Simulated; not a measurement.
# Mo18S35 (S vacancy in MoS2, 54 sites): the cost of one run

Computed with an electronic-structure code (DFT PBE, scalar-relativistic, plane waves, PAW, and further levels as typed in the inputs, unless a step's input says otherwise).

## Step 1: The system as given

Symmetry: P3m1, No. 156, trigonal system. The conventional cell has a = 9.507 Å, b = 9.507 Å, c = 12.324 Å, α = 90.00°, β = 90.00°, γ = 120.00°. Mo (site symmetry 3m) is surrounded by 6 S at 2.41 Å. Mo (site symmetry m) is surrounded by 5 S at 2.41 Å. Mo (site symmetry 1) is surrounded by 6 S at 2.41 Å. Mo (site symmetry m) has 6 S at 2.41 Å in its first shell of neighbours. Around S (site symmetry m) lie 3 Mo at 2.41 Å. Only part of the 20 independent sites is listed.

Structure file:

```cif
data_structure
_symmetry_space_group_name_H-M 'P3m1'
_symmetry_Int_Tables_number 156
_cell_length_a 9.5070
_cell_length_b 9.5070
_cell_length_c 12.3240
_cell_angle_alpha 90.000
_cell_angle_beta 90.000
_cell_angle_gamma 120.000
_cell_volume 964.65
loop_
_atom_site_label
_atom_site_type_symbol
_atom_site_symmetry_multiplicity
_atom_site_Wyckoff_symbol
_atom_site_fract_x
_atom_site_fract_y
_atom_site_fract_z
_atom_site_occupancy
Mo1 Mo 1 a 0.00000 0.00000 0.25000 1
Mo2 Mo 3 d 0.11111 0.88889 0.75000 1
Mo3 Mo 6 e 0.00000 0.33333 0.25000 1
Mo4 Mo 3 d 0.11111 0.55556 0.75000 1
Mo5 Mo 3 d 0.44444 0.22222 0.75000 1
Mo6 Mo 1 b 0.33333 0.66667 0.25000 1
Mo7 Mo 1 c 0.66667 0.33333 0.25000 1
S1 S 3 d 0.11111 0.88889 0.12300 1
S2 S 1 a 0.00000 0.00000 0.87700 1
S3 S 3 d 0.11111 0.88889 0.37700 1
S4 S 6 e 0.00000 0.33333 0.62300 1
S5 S 6 e 0.00000 0.33333 0.87700 1
S6 S 3 d 0.11111 0.55556 0.12300 1
S7 S 3 d 0.11111 0.55556 0.37700 1
S8 S 3 d 0.44444 0.22222 0.12300 1
S9 S 3 d 0.44444 0.22222 0.37700 1
S10 S 1 b 0.33333 0.66667 0.62300 1
S11 S 1 b 0.33333 0.66667 0.87700 1
S12 S 1 c 0.66667 0.33333 0.62300 1
S13 S 1 c 0.66667 0.33333 0.87700 1
```

## Step 2: Relaxing the atoms: Mo18S35 defect cell, no spin

The input, input.yaml:

```yaml
crystal:
  lattice:
    - [9.507, 0.0, 0.0]
    - [-4.7535, 8.23330351, 0.0]
    - [0.0, 0.0, 12.324]
  atoms:
    - { symbol: Mo, position: [0.111111111, 0.222222222, 0.25] }
    - { symbol: Mo, position: [0.222222222, 0.111111111, 0.75] }
    - { symbol: Mo, position: [0.111111111, 0.555555556, 0.25] }
    - { symbol: Mo, position: [0.222222222, 0.444444444, 0.75] }
    - { symbol: Mo, position: [0.111111111, 0.888888889, 0.25] }
    - { symbol: Mo, position: [0.222222222, 0.777777778, 0.75] }
    - { symbol: Mo, position: [0.444444444, 0.222222222, 0.25] }
    - { symbol: Mo, position: [0.555555556, 0.111111111, 0.75] }
    - { symbol: Mo, position: [0.444444444, 0.555555556, 0.25] }
    - { symbol: Mo, position: [0.555555556, 0.444444444, 0.75] }
    - { symbol: Mo, position: [0.444444444, 0.888888889, 0.25] }
    - { symbol: Mo, position: [0.555555556, 0.777777778, 0.75] }
    - { symbol: Mo, position: [0.777777778, 0.222222222, 0.25] }
    - { symbol: Mo, position: [0.888888889, 0.111111111, 0.75] }
    - { symbol: Mo, position: [0.777777778, 0.555555556, 0.25] }
    - { symbol: Mo, position: [0.888888889, 0.444444444, 0.75] }
    - { symbol: Mo, position: [0.777777778, 0.888888889, 0.25] }
    - { symbol: Mo, position: [0.888888889, 0.777777778, 0.75] }
    - { symbol: S, position: [0.222222222, 0.111111111, 0.123] }
    - { symbol: S, position: [0.111111111, 0.222222222, 0.877] }
    - { symbol: S, position: [0.222222222, 0.111111111, 0.377] }
    - { symbol: S, position: [0.111111111, 0.555555556, 0.623] }
    - { symbol: S, position: [0.222222222, 0.444444444, 0.123] }
    - { symbol: S, position: [0.111111111, 0.555555556, 0.877] }
    - { symbol: S, position: [0.222222222, 0.444444444, 0.377] }
    - { symbol: S, position: [0.111111111, 0.888888889, 0.623] }
    - { symbol: S, position: [0.222222222, 0.777777778, 0.123] }
    - { symbol: S, position: [0.111111111, 0.888888889, 0.877] }
    - { symbol: S, position: [0.222222222, 0.777777778, 0.377] }
    - { symbol: S, position: [0.444444444, 0.222222222, 0.623] }
    - { symbol: S, position: [0.555555556, 0.111111111, 0.123] }
    - { symbol: S, position: [0.444444444, 0.222222222, 0.877] }
    - { symbol: S, position: [0.555555556, 0.111111111, 0.377] }
    - { symbol: S, position: [0.444444444, 0.555555556, 0.623] }
    - { symbol: S, position: [0.555555556, 0.444444444, 0.123] }
    - { symbol: S, position: [0.444444444, 0.555555556, 0.877] }
    - { symbol: S, position: [0.555555556, 0.444444444, 0.377] }
    - { symbol: S, position: [0.444444444, 0.888888889, 0.623] }
    - { symbol: S, position: [0.555555556, 0.777777778, 0.123] }
    - { symbol: S, position: [0.444444444, 0.888888889, 0.877] }
    - { symbol: S, position: [0.555555556, 0.777777778, 0.377] }
    - { symbol: S, position: [0.777777778, 0.222222222, 0.623] }
    - { symbol: S, position: [0.888888889, 0.111111111, 0.123] }
    - { symbol: S, position: [0.777777778, 0.222222222, 0.877] }
    - { symbol: S, position: [0.888888889, 0.111111111, 0.377] }
    - { symbol: S, position: [0.777777778, 0.555555556, 0.623] }
    - { symbol: S, position: [0.888888889, 0.444444444, 0.123] }
    - { symbol: S, position: [0.777777778, 0.555555556, 0.877] }
    - { symbol: S, position: [0.888888889, 0.444444444, 0.377] }
    - { symbol: S, position: [0.777777778, 0.888888889, 0.623] }
    - { symbol: S, position: [0.888888889, 0.777777778, 0.123] }
    - { symbol: S, position: [0.777777778, 0.888888889, 0.877] }
    - { symbol: S, position: [0.888888889, 0.777777778, 0.377] }
scf:
  occupations: { method: gaussian, width: 0.02 }
output:
  forces: true
  stress: false
  eigenvalues: true
kpoints:
  mp_grid: { grid: [2, 2, 1] }
relax:
  f_tol: 0.02
  max_steps: 60
```

Started as:

```
$ dft run input.yaml --threads 8 --pin off --max-ram 49152MiB --backend cpu --events-out ev --progress --plain --runs-dir out
```

**Question.** How long does this run take on 8 threads of Arm Neoverse V2, shared host, and how much memory does it need?

About 41 s, with a peak of 2.8 GiB.
